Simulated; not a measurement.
# Monolayer AlSbCl2 (chair type, a generated structure): simulated STM, part 2 of 3

The task: relax monolayer AlSbCl2 (chair type, a generated structure) and compute the vacuum tail of its states by energy, as an STM tip samples it.

DFT PBE+D3(BJ), scalar-relativistic, plane waves, PAW. Earlier steps stand in the parts before.

### Step 4. Relaxing the atoms

input.yaml reads:

```yaml
crystal:
  lattice:
    - [4.4578456808, 0.0, 0.0]
    - [-2.2289228404, 3.8606076057, 0.0]
    - [0.0, 0.0, 22.256608486]
  atoms:
    - { symbol: Al, position: [0.3333333333, 0.6666666667, 0.5228858529] }
    - { symbol: Sb, position: [0.6666666667, 0.3333333333, 0.4879520075] }
    - { symbol: Cl, position: [0.3333333333, 0.6666666667, 0.6180909591] }
    - { symbol: Cl, position: [0.6666666667, 0.3333333333, 0.3819090409] }
basis:
  ecutwfc: 420.0
  fft_grid_basis: typed
kpoints:
  mp_grid: { grid: [9, 9, 1] }
hamiltonian:
  xc: pbe
  dispersion: d3bj
  pseudopotentials: { kind: paw }
scf:
  occupations: { method: gaussian, width: 0.05 }
output:
  forces: true
  eigenvalues: true
efield:
  axis: 3
  dipole_correction: true
  ramp_width: 0.04
relax:
  adjacent_minimum: "off"
  f_tol: 0.04
  max_steps: 40
```

Launch:

```console
$ dft run input.yaml --threads 1 --pin off --max-ram 2211MiB --backend cpu --events-out ev --progress --plain --runs-dir out
```

The log of the run:

```text
Warning: RAYON_NUM_THREADS=1 ignored (pool sized by the plan → 1); use --threads N
Engine: dft, aarch64-unknown-linux-gnu
Pseudopotentials: kind: paw
Pseudopotential: Al, paw, valence charge 3, recommended cutoff 420 eV (normal), Al.paw
Pseudopotential: Sb, paw, valence charge 15, recommended cutoff 420 eV (normal), Sb.paw
Pseudopotential: Cl, paw, valence charge 7, recommended cutoff 420 eV (normal), Cl.paw
Functional definition: PBE
  parameter kappa = 0.804
  parameter beta = 0.06672455060314922
  exchange = pbe_x(kappa = kappa, mu = beta*pi^2/3)
  correlation = pbe_c(beta = beta)
Crystal: 4 atoms, lattice volume = 383.036 Å³
Basis set: ecut = 420 eV, 7521 PW (Γ), exchange–correlation on 60×60×300 points (8 copies of the dense FFT grid, shifted against one another)
Bands: 20, of which v1, the nominal top of the filled ones, is band 16 counted from 1 (15 counted from 0)
Symmetry: 6 space group operations
Space group: P3m1 (ITA 156), of the structure as read, at distance tolerance 7.3e-5 Å
k-points: 12 of 81 (time reversal used)
Non-local potential: Al, projectors of the file, l = 0: 2, l = 1: 2, l = 2: 1
Non-local potential: Sb, projectors of the file, l = 0: 2, l = 1: 2, l = 2: 2, l = 3: 2
Non-local potential: Cl, projectors of the file, l = 0: 2, l = 1: 2, l = 2: 2
PAW form: soft (Blöchl's): semilocal exchange-correlation on the pseudo side does not see the compensation charge
PAW one-centre angular grid: Al, 110 points (default); XC on 64 Gauss nodes
PAW one-centre angular grid: Sb, 590 points (default); XC on 64 Gauss nodes
PAW one-centre angular grid: Cl, 110 points (default); XC on 64 Gauss nodes
Initial density: superposition of atomic densities (neutral atoms: chi_scale 0, normalization atom), corrected by the library's trained network
Initial wavefunctions: pseudopotential atomic-orbital guess
Functional: x = pbe(κ = 0.804, μ = 0.2195149727645171), c = pbe(β = 0.06672455060314922)
SCF iter   1: F=—  HF=-9184.402360 eV  |F-HF|=—  |Δ(HF+E_count)|=         —  Δρ=1.32e-3  dr2=1.91e-2  ethr=1.77e-3  p=-0.010 e·Å  D=-4.79e-3 V/Å  ΔV_dip=0.11 eV  dr2_dipole=8.08e-8  V_vac-E_F(+/−)=5.92/5.81 eV  ⟨swp⟩=9.9  Hψ=1663  notcnv=0
efield: sawtooth ramp at fractional position 0.9800 (placed from the atoms, in the widest stretch of the axis that holds none; the zero of the levels goes with the place), width 0.0400; the density the first Hamiltonian is built on has a dipole p = -0.010 e·Å; the dipole correction subtracts the counter field D = -4.79e-3 V/Å, which shifts the + side's vacuum level by +0.11 eV against the − side's; the planar-averaged density in the ramp window peaks in size at 6.4e-6 e/Å³
preconditioner: auto → Resta (q_TF=auto, 1.804 Å⁻¹)  ε∞=1.9  [insulator: Δε(μ)=1.322 eV  Ē_g=9.329 eV  σ=0.050 eV  W_gap=1.00  n_scr=42 (ndim 8)  ℏωp=8.9 eV  f_vac=0.639  D(μ)=0.00/eV (n_scr^D=0)  ε∞_Penn≈1.9  vacuum switching on, ρ_ref=6.3e-3 e/Å³]
SCF iter   2: F=—  HF=-9184.398279 eV  |F-HF|=—  |Δ(HF+E_count)|=   4.08e-3  Δρ=6.28e-4  dr2=1.59e-3  ethr=5.97e-5  p=-0.011 e·Å  D=-5.40e-3 V/Å  ΔV_dip=0.12 eV  dr2_dipole=1.11e-6  V_vac-E_F(+/−)=5.82/5.70 eV  ⟨swp⟩=3.8  Hψ=581  notcnv=0
SCF iter   3: F=—  HF=-9184.398370 eV  |F-HF|=—  |Δ(HF+E_count)|=   9.13e-5  Δρ=2.59e-4  dr2=3.23e-4  ethr=4.96e-6  p=-0.012 e·Å  D=-5.87e-3 V/Å  ΔV_dip=0.13 eV  dr2_dipole=8.53e-6  V_vac-E_F(+/−)=5.84/5.71 eV  ⟨swp⟩=3.0  Hψ=455  notcnv=0
SCF iter   4: F=—  HF=-9184.398627 eV  |F-HF|=—  |Δ(HF+E_count)|=   2.57e-4  Δρ=1.04e-4  dr2=1.31e-4  ethr=1.01e-6  p=-0.016 e·Å  D=-7.56e-3 V/Å  ΔV_dip=0.17 eV  dr2_dipole=1.75e-5  V_vac-E_F(+/−)=5.86/5.69 eV  ⟨swp⟩=2.1  Hψ=335  notcnv=0
iter 5 did not close the SCF: its close was put off for the readings that it lacked (scf_convergence_deferred on its scf_iter line)
SCF iter   5: F=-9184.398665 eV  HF=-9184.398660 eV  |F-HF|=4.89e-6  |Δ(HF+E_count)|=   3.24e-5  Δρ=3.75e-5  dr2=7.90e-6  ethr=4.08e-7  p=-0.015 e·Å  D=-6.95e-3 V/Å  ΔV_dip=0.15 eV  dr2_dipole=1.24e-6  V_vac-E_F(+/−)=5.86/5.70 eV  ⟨swp⟩=2.4  Hψ=382  notcnv=0
SCF iter   6: F=-9184.398668 eV  HF=-9184.398668 eV  |F-HF|=5.92e-7  |Δ(HF+E_count)|=   8.08e-6  Δρ=1.23e-5  dr2=8.96e-7  ethr=2.47e-8  p=-0.015 e·Å  D=-7.24e-3 V/Å  ΔV_dip=0.16 eV  dr2_dipole=4.96e-9  V_vac-E_F(+/−)=5.86/5.70 eV  ⟨swp⟩=5.3  Hψ=1141  notcnv=0
SCF 1 converged in 6 iterations: F = -9184.398668 eV  dr2 = 8.96e-7
relax step   1: F+E_penalty+E_count = -9184.39866831 eV  Δ(F+E_penalty+E_count) = +0.000e0 eV  max|allowed force component| = 9.791e-3 eV/Å  Δτ_max = 0.0000 Å  (6 SCF iters, dr2 threshold 4.00e-5 eV, accepted)
Initial density: handed on by an earlier stage of this run
Initial wavefunctions: those handed on with the density
iter 1 solved again at ethr=3.21e-9 eV; its pass at ethr=3.10e-3 eV (dr2=1.03e-6 eV) is discarded
SCF iter   1: F=—  HF=-9184.398729 eV  |F-HF|=—  |Δ(HF+E_count)|=         —  Δρ=1.33e-5  dr2=1.05e-6  ethr=3.21e-9  p=-0.015 e·Å  D=-7.24e-3 V/Å  ΔV_dip=0.16 eV  dr2_dipole=1.12e-8  V_vac-E_F(+/−)=5.86/5.70 eV  ⟨swp⟩=1.0  Hψ=768  notcnv=0
efield: sawtooth ramp at fractional position 0.9800 (handed on by an earlier solve), width 0.0400; the density the first Hamiltonian is built on has a dipole p = -0.015 e·Å; the dipole correction subtracts the counter field D = -7.24e-3 V/Å, which shifts the + side's vacuum level by +0.16 eV against the − side's; the planar-averaged density in the ramp window peaks in size at 1.4e-7 e/Å³
preconditioner: auto → Resta (q_TF=auto, 1.804 Å⁻¹)  ε∞=1.9  [insulator: Δε(μ)=1.324 eV  Ē_g=9.386 eV  σ=0.050 eV  W_gap=1.00  n_scr=42 (ndim 8)  ℏωp=8.9 eV  f_vac=0.640  D(μ)=0.00/eV (n_scr^D=0)  ε∞_Penn≈1.9  vacuum switching on, ρ_ref=6.4e-3 e/Å³]
SCF iter   2: F=—  HF=-9184.398668 eV  |F-HF|=—  |Δ(HF+E_count)|=   6.11e-5  Δρ=6.76e-6  dr2=2.72e-7  ethr=3.21e-9  p=-0.015 e·Å  D=-7.22e-3 V/Å  ΔV_dip=0.16 eV  dr2_dipole=2.29e-8  V_vac-E_F(+/−)=5.86/5.70 eV  ⟨swp⟩=2.1  Hψ=355  notcnv=0
SCF iter   3: F=—  HF=-9184.398668 eV  |F-HF|=—  |Δ(HF+E_count)|=   2.49e-7  Δρ=3.69e-6  dr2=1.00e-7  ethr=3.13e-10  p=-0.015 e·Å  D=-7.27e-3 V/Å  ΔV_dip=0.16 eV  dr2_dipole=5.47e-9  V_vac-E_F(+/−)=5.86/5.70 eV  ⟨swp⟩=5.0  Hψ=877  notcnv=0
SCF iter   4: F=-9184.398669 eV  HF=-9184.398669 eV  |F-HF|=6.51e-8  |Δ(HF+E_count)|=   1.37e-7  Δρ=2.06e-6  dr2=6.79e-8  ethr=3.13e-10  p=-0.015 e·Å  D=-7.25e-3 V/Å  ΔV_dip=0.16 eV  dr2_dipole=1.27e-8  V_vac-E_F(+/−)=5.86/5.70 eV  ⟨swp⟩=5.8  Hψ=1008  notcnv=0
SCF 2 converged in 4 iterations: F = -9184.398669 eV  dr2 = 6.79e-8
relax step   2: F+E_penalty+E_count = -9184.39866857 eV  Δ(F+E_penalty+E_count) = -2.592e-7 eV  max|allowed force component| = 9.470e-3 eV/Å  Δτ_max = 0.0000 Å  (4 SCF iters, accepted)
SCF converged after 4 iterations
Free energy (F): -9184.398669 eV
Harris-Foulkes:  -9184.398669 eV  (|F-HF|=6.51e-8)
Internal energy: -9184.398669 eV  (E = F + TS)
E sigma→0 (E₀):  -9184.398669 eV
Fermi energy:    -2.760440 eV
Dipole field:    D = -0.007359 V/Å  (p = -0.015578 e·Å, saw-weighted, corrected)
Work function:   Φ+ = 5.8633 eV   Φ− = 5.6995 eV
Levels:          The Fermi level and band energies are counted from a zero that moves with the ramp; work functions are not
--- Per-component energies (eV) ---
  E_band       = -514.318781
  E_kinetic    = 550.342398
  E_local      = -13007.598004  (includes V_loc(G=0)·N_el)
  E_nonlocal   = 431.262871
  E_hartree    = 6186.588241
  E_xc         = -390.504534
  E_vxc        = -366.578450  (∫ρ·V_xc dr)
  E_paw        = -6362.990857  (= ΣΔE_a)
  E_vpaw       = -494.903034  (= ΣTr[D̂ρ^β])
  E_aug_tail   = 0.000178  (compensation charges beyond the density's cutoff)
  E_efield     = 0.000057  (sawtooth field / dipole correction)
  E_vefield    = -0.018241  (∫n·V_field dr)
  E_ewald      = 3409.111229
  E_disp       = -0.610247  (pairwise vdW)
  E_smearing   = -0.000000  (= −TS)
  E_closure    = 0.000000  (closes the sum)
  Σ components = -9184.398669   (vs F -9184.398669, Δ=0.00e0)
--- Forces (eV/Å), atoms counted from 1 ---
  atom   1  Al     0.00000000    -0.00000000    -0.00279044
  atom   2  Sb     0.00000000     0.00000000     0.00947432
  atom   3  Cl     0.00000000     0.00000000    -0.00186373
  atom   4  Cl    -0.00000000    -0.00000000    -0.00480086
  max |Σ_I F_I| component: 1.93e-5 eV/Å
--- Band table (eV; the first three rows and the last of 12) ---
  k-point 0: bands = ["-32.0676", "-31.9770", "-31.9770", "-31.8252", "-31.8252", "-18.2069", "-17.9907", "-12.9711", "-8.1871", "-6.7018", "-5.7539", "-5.7539", "-5.4890", "-5.4890", "-3.4229", "-3.4229", "-2.0993", "-1.2520", "0.5640", "0.5640"]
  k-point 1: bands = ["-32.0674", "-31.9771", "-31.9770", "-31.8252", "-31.8248", "-18.1986", "-17.9840", "-12.9002", "-8.1893", "-6.7374", "-5.9401", "-5.8014", "-5.5437", "-5.5008", "-4.0577", "-3.5396", "-1.7306", "-0.8617", "0.5426", "0.9073"]
  k-point 2: bands = ["-32.0669", "-31.9774", "-31.9771", "-31.8253", "-31.8239", "-18.1774", "-17.9671", "-12.7017", "-8.2336", "-6.8897", "-6.3656", "-5.9183", "-5.6726", "-5.5331", "-4.7924", "-3.7772", "-1.4076", "-0.7255", "1.3794", "1.7759"]
  k-point 11: bands = ["-32.0657", "-31.9778", "-31.9776", "-31.8238", "-31.8230", "-18.1265", "-17.9257", "-12.0515", "-8.7261", "-7.2500", "-6.9094", "-6.6136", "-5.8934", "-5.6804", "-5.3577", "-4.8296", "-0.5982", "1.5031", "2.0039", "2.1091"]
--- Relaxed structure (2 steps of the walk, 2 accepted, 0 SCFs on fresh bases) ---
  F+E_penalty+E_count = -9184.39866857 eV   max|allowed force component| = 9.470e-3 eV/Å
  atoms:
    - { symbol: Al, position: [0.33333333333333326, 0.6666666666666666, 0.5228858529] }
    - { symbol: Sb, position: [0.6666666666666665, 0.3333333333333333, 0.4879520075] }
    - { symbol: Cl, position: [0.33333333333333326, 0.6666666666666666, 0.6180909591] }
    - { symbol: Cl, position: [0.6666666666666665, 0.3333333333333333, 0.3819090409] }
```

Wall time 35 s (1 thread of Arm Neoverse N1, shared host); peak memory 0.48 GiB.

The steps of the relaxation:

| step | energy from step 1 (eV/cell) | largest force component (eV/Å) |
| --- | --- | --- |
| 1 | 0.0000 | 0.0098 |
| 2 | 0.0000 | 0.0095 |

Step 1 is the start.

This gives gap on the mesh 1.32 eV; dipole along +c -0.016 e·Å per cell.

(Continued in part 3 of 3.)
